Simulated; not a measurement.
Working through vertical spin-state energies of CH4BrNSi, SMILES C=N[SiH2]Br

With the Python package of the program (0.2.0).

The cells in order, each with its output:

```python
import dft as az
from ase import Atoms
```

```python
BASIS_SET = "def2-TZVP"
FUNCTIONAL = "pbe0"

atoms = Atoms(["C", "N", "Si", "Br", "H", "H", "H", "H"], positions=[
    [-0.2086, 1.403, 0.0414],
    [-0.0924, 0.4732, 0.8555],
    [0.2796, -1.066, 0.1498],
    [-1.4277, -1.8907, -0.7861],
    [-0.1643, 1.3692, -1.0885],
    [-0.5145, 2.4617, 0.4216],
    [1.3773, -0.8507, -0.8693],
    [0.8428, -1.9568, 1.2198],
])
mol = az.Crystal.molecule_from_ase(atoms)
```

```python
calculation = mol.calculation()
calculation = calculation.basis(gaussian=BASIS_SET)
calculation = calculation.functional(FUNCTIONAL)
found = {}
for unpaired in [0, 2, 4]:
    summary = calculation.spin("collinear", total=unpaired).run(threads=1, pin="off").report
    s = unpaired / 2
    found[unpaired] = summary["free_energy_ev"]
    print(f"2S+1 = {unpaired + 1}: E = {found[unpaired]:.5f} eV, <S^2> = {abs(summary['mean_field']['state']['spin_squared']):.3f} (pure state {s * (s + 1):.2f})")
lowest = min(found, key=found.get)
for unpaired, e in found.items():
    print(f"multiplicity {unpaired + 1}: {96.485332 * (e - found[lowest]):.1f} kJ/mol above the lowest")
```

    2S+1 = 1: E = -80503.43825 eV, <S^2> = 0.000 (pure state 0.00)
    2S+1 = 3: E = -80499.90926 eV, <S^2> = 2.007 (pure state 2.00)
    2S+1 = 5: E = -80492.76195 eV, <S^2> = 6.015 (pure state 6.00)
    multiplicity 1: 0.0 kJ/mol above the lowest
    multiplicity 3: 340.5 kJ/mol above the lowest
    multiplicity 5: 1030.1 kJ/mol above the lowest

In order: multiplicity 1 (+0.00 eV), multiplicity 3 (+3.53 eV) and multiplicity 5 (+10.68 eV), all at the one geometry.

Total energies depend on the basis set; only differences at equal settings carry meaning. The geometry is a force-field or estimated start, not a minimum of this method, and the basis set is short of its limit. All parts are taken at fixed geometry, without zero-point energy. Wall time of the script: 41 s on 1 thread of AMD EPYC 9R14 (Zen 4) (shared host), peak memory 0.62 GiB.
